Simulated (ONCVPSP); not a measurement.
**F: generating and testing an ONCV potential**

Task: generate the file, and judge it by its errors in other configurations, its logarithmic derivatives, its ghosts and its cutoff.

The numbers are computed with ONCVPSP 4.0.1 (PBE, scalar-relativistic, spin-unpolarised reference atom).

## Step 1: Settings

The settings as typed:

* element: fluorine (F, Z = 9)
* type: optimised norm-conserving Vanderbilt (ONCV)
* frozen core: [He]
* valence charge: 7
* reference configuration: 2s2 2p5
* partial waves: 2s: rc 0.55 bohr, ncon 4, nbas 8, qcut 10 1/bohr, local; 2p: rc 1.00 bohr, ncon 4, nbas 8, qcut 16.8 1/bohr, 3 projectors, debl 0.8 Ha; d scattering state at 0.16 Ha: rc 1.05 bohr, ncon 5, nbas 9, qcut 9 1/bohr, 2 projectors, debl 0.3 Ha
* local potential: the s channel
* core correction: not asked for

The outer shells as boxes (Hund's rule for the drawing; the calculation is spin-unpolarised):

```
[He] core
2s [↑↓]
2p [↑↓][↑↓][↑ ]
```

An earlier all-electron run gives the scale for the radii.

All-electron outer shells of the reference configuration (PBE, scalar-relativistic, ld1.x):

```csv
shell,level (eV),outermost node (bohr),outermost maximum (bohr)
1s,-663.37,–,0.11
2s,-29.90,0.24,0.76
2p,-11.11,–,0.71
```

## Step 2: Generation

F.dat reads:

```
# ATOM AND REFERENCE CONFIGURATION
# atsym  z   nc   nv     iexc    psfile
  F 9.00    1    2        4      upf
#
#   n    l    f
    1    0    2.00
    2    0    2.00
    2    1    5.00
#
# PSEUDOPOTENTIAL AND OPTIMIZATION
# lmax
    2
#
#   l,   rc,      ep,       ncon, nbas, qcut
    0    0.55    0.00    4    8   10.00
    1    1.00    0.00    4    8   16.80
    2    1.05    0.16    5    9    9.00
#
# LOCAL POTENTIAL
# lloc, lpopt,  rc(5),   dvloc0
    0    5    0.55    0.00
#
# VANDERBILT-KLEINMAN-BYLANDER PROJECTORs
# l, nproj, debl
    0    0    0.30
    1    3    0.80
    2    2    0.30
#
# MODEL CORE CHARGE
# icmod, fcfact, rcfact
    0    0.00    0.00
#
# LOG DERIVATIVE ANALYSIS
# epsh1, epsh2, depsh
   -3.00    5.00    0.02
#
# OUTPUT GRID
# rlmax, drl
    6.00    0.01
#
# TEST CONFIGURATIONS
# ncnf
    4
# nvcnf
#   n    l    f
    2
    2    0    2.00
    2    1    4.00
#
    2
    2    0    2.00
    2    1    3.00
#
    2
    2    0    2.00
    2    1    2.00
#
    2
    2    0    1.00
    2    1    6.00
#
```

On the command line:

```
$ oncvpsp.x < F.dat > F.out
```

The output, F.out (without the consistency checks and plot data):

```text
ONCVPSP  (Optimized Norm-Conservinng Vanderbilt PSeudopotential)
scalar-relativistic version 4.0.1

#   n    l    f        energy (Ha)
    1    0    2.00    -2.4378532E+01
    2    0    2.00    -1.0987895E+00
    2    1    5.00    -4.0834358E-01

Reference configufation results
  iterations    20
  all-electron total energy (Ha)   -9.97443626D+01

Begin loop to  construct optimized pseudo wave functions
and semi-local pseudopoentials for all angular momenta

Calculating optimized projector #   1

 for l=   0

    Fraction of norm inside rc  0.130574
    Optimizing pswf for qcut=  10.03 a_B^-1,  ecut=  50.29 Ha
    Residual kinetic energy error=  2.12D-03 Ha

    Energy error per electron        Cutoff
         Ha          eV             Ha
         0.01000     0.27211       37.29
         0.00100     0.02721       92.97
         0.00010     0.00272      530.78
         0.00001     0.00027      647.11

   Wellstate for l =  1  n =  3
     eigenvalue =   0.3917
     asymptotic potential =   0.8917
     half-point radius =  4.7986

   Wellstate for l =  1  n =  4
     eigenvalue =   1.1917
     asymptotic potential =   1.6917
     half-point radius =  4.6556

Calculating optimized projector #   1

 for l=   1

    Fraction of norm inside rc  0.528910
    Optimizing pswf for qcut=  16.79 a_B^-1,  ecut= 140.98 Ha
    Residual kinetic energy error=  5.87D-09 Ha

    Energy error per electron        Cutoff
         Ha          eV             Ha
         0.01000     0.27211       55.52
         0.00100     0.02721       75.37
         0.00010     0.00272       92.31
         0.00001     0.00027      106.47

Calculating optimized projector #   2

 for l=   1

    Fraction of norm inside rc  0.073586
    Optimizing pswf for qcut=  16.79 a_B^-1,  ecut= 140.98 Ha
    Residual kinetic energy error=  6.85D-10 Ha

    Energy error per electron        Cutoff
         Ha          eV             Ha
         0.01000     0.27211       40.30
         0.00100     0.02721       62.71
         0.00010     0.00272       82.11
         0.00001     0.00027       98.61

Calculating optimized projector #   3

 for l=   1

    Fraction of norm inside rc  0.060372
    Optimizing pswf for qcut=  16.79 a_B^-1,  ecut= 140.98 Ha
    Residual kinetic energy error=  1.47D-09 Ha

    Energy error per electron        Cutoff
         Ha          eV             Ha
         0.01000     0.27211       42.22
         0.00100     0.02721       64.94
         0.00010     0.00272       84.62
         0.00001     0.00027      101.14

   Wellstate for l =  2  n =  3
     eigenvalue =   0.1600
     asymptotic potential =   0.6600
     half-point radius = 14.0580

   Wellstate for l =  2  n =  4
     eigenvalue =   0.4600
     asymptotic potential =   0.9600
     half-point radius = 10.2029

Calculating optimized projector #   1

 for l=   2

    Fraction of norm inside rc  0.000114
    Optimizing pswf for qcut=   9.00 a_B^-1,  ecut=  40.49 Ha
    Residual kinetic energy error=  9.15D-08 Ha

    Energy error per electron        Cutoff
         Ha          eV             Ha
         0.01000     0.27211        0.34
         0.00100     0.02721        0.96
         0.00010     0.00272        4.32
         0.00001     0.00027       13.43

Calculating optimized projector #   2

 for l=   2

    Fraction of norm inside rc  0.001273
    Optimizing pswf for qcut=   9.00 a_B^-1,  ecut=  40.49 Ha
    Residual kinetic energy error=  1.01D-06 Ha

    Energy error per electron        Cutoff
         Ha          eV             Ha
         0.01000     0.27211        1.19
         0.00100     0.02721        5.04
         0.00010     0.00272       14.70
         0.00001     0.00027       28.24

Construct Vanderbilt / Kleinmman-Bylander projectors

B matrix Hermiticity error, ll=   1
   1   2    3.6223E-05
   1   3   -7.4476E-05
   2   3    1.6032E-05

  Orthonormal projector coefficients -2.7342E+01 -8.8660E+00 -7.0894E-01

B matrix Hermiticity error, ll=   2
   1   2    1.3640E-08

  Orthonormal projector coefficients -1.8707E+02 -4.7981E+00

Pseudoatom total energy  -24.081251

Diagnostic tests using Vanderbilt-Kleinman-Bylander pseudopotentials
  1 or more projectors used as specified by nproj input data

   l    rcore       rmatch      e in        delta e   norm test  slope test

   0   0.5513508   0.5680910  -1.0987895  -0.0000005   1.0000164   1.0000048

   1   1.0028271   1.0332751  -0.4083436  -0.0000123   1.0000513   1.0000675
   1   1.0028271   1.0332751   0.3916564  -0.0000095   1.0001309   1.0001309
   1   1.0028271   1.0332751   1.1916564  -0.0000141   1.0001721   1.0001721

   2   1.0519859   1.0839265   0.1600000   0.0000168   1.0000530   1.0000530
   2   1.0519859   1.0839265   0.4600000   0.0000203   1.0000580   1.0000580

 Testing for bound ghosts
   n   l    E NL Schr. Eq   E Basis Diag.   E Cutoff

   2   1       -0.408356       -0.380540    391.95

 Testing for highly-localized positive-energy ghosts
       l    <radius>/rc     E Basis Diag.   E Cutoff

       2        0.613632       99.109262    396.98  WARNING - GHOST(+)

       2        0.999427      169.120736    396.98  WARNING - GHOST(+)

Test configuration 0

   n   l     f        eae           eps        diff
   1   0  2.0000  -24.37853201
   2   0  2.0000   -1.09878951   -1.09878997   -4.61D-07
   2   1  5.0000   -0.40834358   -0.40835589   -1.23D-05

    Total energies and differences
      AE_ref= -9.97443626D+01  AE_tst= -9.97443626D+01  dif=  0.00D+00
      PS_ref= -2.40812510D+01  PS_tst= -2.40812510D+01  dif= -2.84D-14
      PSP excitation error=  2.84D-14

Test configuration 1

   n   l     f        eae           eps        diff
   1   0  2.0000  -25.14104769
   2   0  2.0000   -1.74146106   -1.74158186   -1.21D-04
   2   1  4.0000   -1.04032161   -1.03999064    3.31D-04

    Total energies and differences
      AE_ref= -9.97443626D+01  AE_tst= -9.90317940D+01  dif=  7.13D-01
      PS_ref= -2.40812510D+01  PS_tst= -2.33687400D+01  dif=  7.13D-01
      PSP excitation error=  5.76D-05

Test configuration 2

   n   l     f        eae           eps        diff
   1   0  2.0000  -26.10145694
   2   0  2.0000   -2.49865894   -2.49845322    2.06D-04
   2   1  3.0000   -1.80083139   -1.79892214    1.91D-03

    Total energies and differences
      AE_ref= -9.97443626D+01  AE_tst= -9.76211871D+01  dif=  2.12D+00
      PS_ref= -2.40812510D+01  PS_tst= -2.19590269D+01  dif=  2.12D+00
      PSP excitation error=  9.51D-04

Test configuration 3

   n   l     f        eae           eps        diff
   1   0  2.0000  -27.24451375
   2   0  2.0000   -3.35182559   -3.34993015    1.90D-03
   2   1  2.0000   -2.67390524   -2.66734486    6.56D-03

    Total energies and differences
      AE_ref= -9.97443626D+01  AE_tst= -9.53928083D+01  dif=  4.35D+00
      PS_ref= -2.40812510D+01  PS_tst= -1.97344235D+01  dif=  4.35D+00
      PSP excitation error=  4.73D-03

Test configuration 4

   n   l     f        eae           eps        diff
   1   0  2.0000  -24.40167746
   2   0  1.0000   -1.11640207   -1.11583713    5.65D-04
   2   1  6.0000   -0.42409330   -0.42427708   -1.84D-04

    Total energies and differences
      AE_ref= -9.97443626D+01  AE_tst= -9.90529817D+01  dif=  6.91D-01
      PS_ref= -2.40812510D+01  PS_tst= -2.33902423D+01  dif=  6.91D-01
      PSP excitation error=  3.72D-04
```

Run time: 5.1 s. Hardware: 1 thread, shared host.

All-electron and pseudo partial waves u(r) = r·R(r), from the program's wave files:

| r (bohr) | 2p AE | 2p PS |
| --- | --- | --- |
| 0.053 | 0.0477 | 0.0254 |
| 0.105 | 0.1499 | 0.0955 |
| 0.158 | 0.2742 | 0.2028 |
| 0.210 | 0.3968 | 0.3290 |
| 0.262 | 0.5099 | 0.4606 |
| 0.315 | 0.6105 | 0.5865 |
| 0.368 | 0.6948 | 0.6940 |
| 0.420 | 0.7622 | 0.7769 |
| 0.473 | 0.8157 | 0.8377 |
| 0.525 | 0.8545 | 0.8767 |
| 0.578 | 0.8818 | 0.9000 |
| 0.630 | 0.8979 | 0.9106 |
| 0.683 | 0.9053 | 0.9127 |
| 0.735 | 0.9050 | 0.9088 |
| 0.788 | 0.8986 | 0.9001 |
| 0.840 | 0.8873 | 0.8877 |
| 0.893 | 0.8718 | 0.8719 |
| 0.945 | 0.8536 | 0.8535 |
| 0.998 | 0.8325 | 0.8325 |
| 1.050 | 0.8102 | 0.8101 |
| 1.102 | 0.7865 | 0.7865 |
| 1.155 | 0.7616 | 0.7616 |
| 1.208 | 0.7362 | 0.7361 |
| 1.260 | 0.7110 | 0.7109 |
| 1.313 | 0.6853 | 0.6852 |
| 1.365 | 0.6602 | 0.6602 |

## Step 3: Transferability, from the output's test configurations

The tests as a table, with energies relative to 2s2 2p5.

| valence configuration | charge | ΔE all-electron (eV) | error AE − PS (meV) |
| --- | --- | --- | --- |
| 2s2 2p4 | +1 | 19.390 | +1.6 |
| 2s2 2p3 | +2 | 57.775 | +26 |
| 2s2 2p2 | +3 | 118.412 | +129 |
| 2s1 2p6 | 0 | 18.813 | +10 |

## Step 4: Does it scatter like the atom?

Taken from the files of the generation run. The phase is arctan(r·R′/R) of the radial function R, unwrapped, with energies in Ha. A pole is an energy at which the radial function vanishes at the test radius. The pseudo phase is shifted by a multiple of π to meet the all-electron one at the reference energy. Levels narrower than the energy grid can be missing from the poles. The last column is the largest difference on the grid between −0.5 and +0.5 Ha.

| channel | radius (bohr) | reference (Ha) | poles AE | poles PS | window around the reference with phases within 0.05 rad (Ha) | largest difference near zero (rad) |
| --- | --- | --- | --- | --- | --- | --- |
| s | 0.56 | -1.10 | none | none | the whole range | 0.002 |
| p | 1.01 | -0.41 | 2.07 | 2.07 | the whole range | 0.000 |
| d | 1.06 | 0.16 | none | none | the whole range | 0.000 |

Phases (rad) along the scan:

```csv
E (Ha),s AE,s PS,p AE,p PS
-2.98,0.160,0.156,0.688,0.688
-2.54,0.086,0.083,0.510,0.510
-2.10,0.009,0.007,0.255,0.255
-1.66,-0.070,-0.071,-0.084,-0.084
-1.22,-0.150,-0.150,-0.458,-0.458
-0.78,-0.229,-0.229,-0.782,-0.782
-0.34,-0.307,-0.308,-1.022,-1.022
0.10,-0.383,-0.385,-1.192,-1.192
0.54,-0.457,-0.460,-1.315,-1.315
0.98,-0.527,-0.531,-1.408,-1.408
1.42,-0.593,-0.600,-1.482,-1.482
1.86,-0.655,-0.664,-1.544,-1.544
2.30,-0.714,-0.725,-1.599,-1.599
2.74,-0.768,-0.781,-1.650,-1.650
3.18,-0.819,-0.834,-1.699,-1.699
3.62,-0.866,-0.883,-1.748,-1.748
4.06,-0.909,-0.929,-1.802,-1.802
4.50,-0.950,-0.972,-1.861,-1.861
4.94,-0.987,-1.011,-1.931,-1.931
```

## Step 5: Plane-wave cutoff and ghosts

Read off the output, the cutoffs (Ha) at which the residual kinetic energy of the hardest occupied pseudo-wave falls to 1 and 0.1 mHa per electron: 93 Ha and 531 Ha.

The program's own ghost test: no bound ghost flagged; GHOST(+) flagged for d at 2696.9 eV, d at 4602.0 eV.

Cutoff (Ha) at which the first wave of each channel reaches a given error (Ha per electron):

| error | s | p | d |
| --- | --- | --- | --- |
| 1.0e-02 | 37.3 | 55.5 | 0.3 |
| 3.2e-03 | 46.8 | 65.9 | 0.5 |
| 1.0e-03 | 93.0 | 75.4 | 1.0 |
| 3.2e-04 | 332.1 | 84.2 | 1.9 |
| 1.0e-04 | 530.8 | 92.3 | 4.3 |
| 3.2e-05 | 584.6 | 99.7 | 8.1 |
| 1.0e-05 | 647.1 | 106.5 | 13.4 |

## Step 6: Results

| quantity | value |
| --- | --- |
| cutoffs for 1 and 0.1 mHa per electron, occupied waves | 93 Ha and 531 Ha |
| bound ghosts | none found |
| GHOST(+) flags | d at 2697 eV, d at 4602 eV |
| largest test error (AE − PS) | +129 meV, for 2s2 2p2 |
| largest phase difference near zero energy, channels read | 0.002 rad |

The worst unpolarised test, 2s2 2p2, is off by 129 meV on 118.4 eV; by total energies transferability rates as fair for so large an energy. That test lies far up in energy; among those under 40 eV, nearer to bonding, the largest error is 10 meV. The potential is very hard: the looser tolerance needs 93 Ha. The tighter tolerance needs 531 Ha, and converged work needs a cutoff nearer that. At the looser tolerance the 2s wave is the slowest; 2p needs 75 Ha. No bound ghost shows below the valence levels. Near zero energy the phases of the channels with partial waves agree within 0.002 rad. The program also flags highly localised states, GHOST(+) (d). All of this concerns the isolated atom, not yet a solid.
